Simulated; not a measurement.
Debugging a ladder of methods at one geometry of CH8BNSi, SMILES BCN[SiH3] (Python API).

The script, `ch8bnsi_methods.py`:
```python
"""CH8BNSi at several levels of theory."""

import logging
import sys
import warnings

import dft

logging.basicConfig(stream=sys.stdout, format="%(levelname)s %(message)s")
logger = logging.getLogger("calc")
logger.setLevel(logging.INFO)

warnings.simplefilter("ignore", dft.DeckWarning)

ch8bnsi = (
    dft.Crystal.molecule()
    .atom("B", (-1.9082, 0.7604, 0.6169))
    .atom("C", (-0.7473, 0.2259, -0.2503))
    .atom("N", (0.3773, -0.0157, 0.6033))
    .atom("Si", (1.8864, -0.5283, -0.3839))
    .atom("H", (-2.9747, 1.0632, 0.054))
    .atom("H", (-1.8484, 0.9891, 1.7687))
    .atom("H", (-0.4665, 0.9884, -1.0203))
    .atom("H", (-1.0348, -0.6954, -0.75))
    .atom("H", (0.1883, -0.8068, 1.2869))
    .atom("H", (2.9573, -0.8271, 0.522))
    .atom("H", (1.4494, -1.7511, -1.1134))
    .atom("H", (2.1981, 0.5422, -1.2998))
)

model = (
    ch8bnsi.calculation()
    .basis(gaussian="def2-SVP")
    .kpoints(2, 2, 2)
)

methods = ["mp2", "ccsd", "ccsd_t"]
reports = [model.correlation(m).run().report for m in methods]
logger.info(f"Hartree-Fock reference {reports[0]['reference_energy_ev'] / 27.211386246:.6f} Ha")
best = reports[-1]["free_energy_ev"] - reports[-1]["reference_energy_ev"]
for method, each in zip(methods, reports):
    gained = each["free_energy_ev"] - each["reference_energy_ev"]
    logger.info(f"{method:8s} total {each['free_energy_ev'] / 27.211386246:.6f} Ha  correlation {gained:9.4f} eV  ({100 * gained / best:.1f} % of the last)")
```

```console
$ python ch8bnsi_methods.py
Traceback (most recent call last):
  File "ch8bnsi_methods.py", line 38, in <module>
    reports = [model.correlation(m).run().report for m in methods]
               ~~~~~~~~~~~~~~~~~~~~~~~~^^
  ...
dft.RefusalError: invalid value for `basis.gaussian`: such a run doesn't read kpoints; remove what it names
```
(Library frames cut from the traceback.)

Find the fault and give the corrected script.

The fault: a molecule in a Gaussian basis takes no k-points. Mended:

```diff
--- before
+++ after
@@ -30,7 +30,3 @@
 
-model = (
-    ch8bnsi.calculation()
-    .basis(gaussian="def2-SVP")
-    .kpoints(2, 2, 2)
-)
+model = ch8bnsi.calculation().basis(gaussian="def2-SVP")
```

With that change:

Running `python ch8bnsi_methods.py` prints:
```text
INFO Hartree-Fock reference -410.370083 Ha
INFO mp2      total -410.870271 Ha  correlation  -13.6108 eV  (86.9 % of the last)
INFO ccsd     total -410.930465 Ha  correlation  -15.2488 eV  (97.4 % of the last)
INFO ccsd_t   total -410.945588 Ha  correlation  -15.6603 eV  (100.0 % of the last)
```

Notes:
- Total energies depend on the basis set; only differences at equal settings carry meaning.
- The geometry is a force-field or estimated start, not a minimum of this method, and the basis set is short of its limit. A lower total doesn't mark the better method: functionals have no common bound, and MP2 and coupled cluster aren't variational.
- Inner cores stay frozen, so this is valence correlation.
- Finished in 17 s on 1 thread of Arm Neoverse V1, on a shared host, peak memory 0.48 GiB.
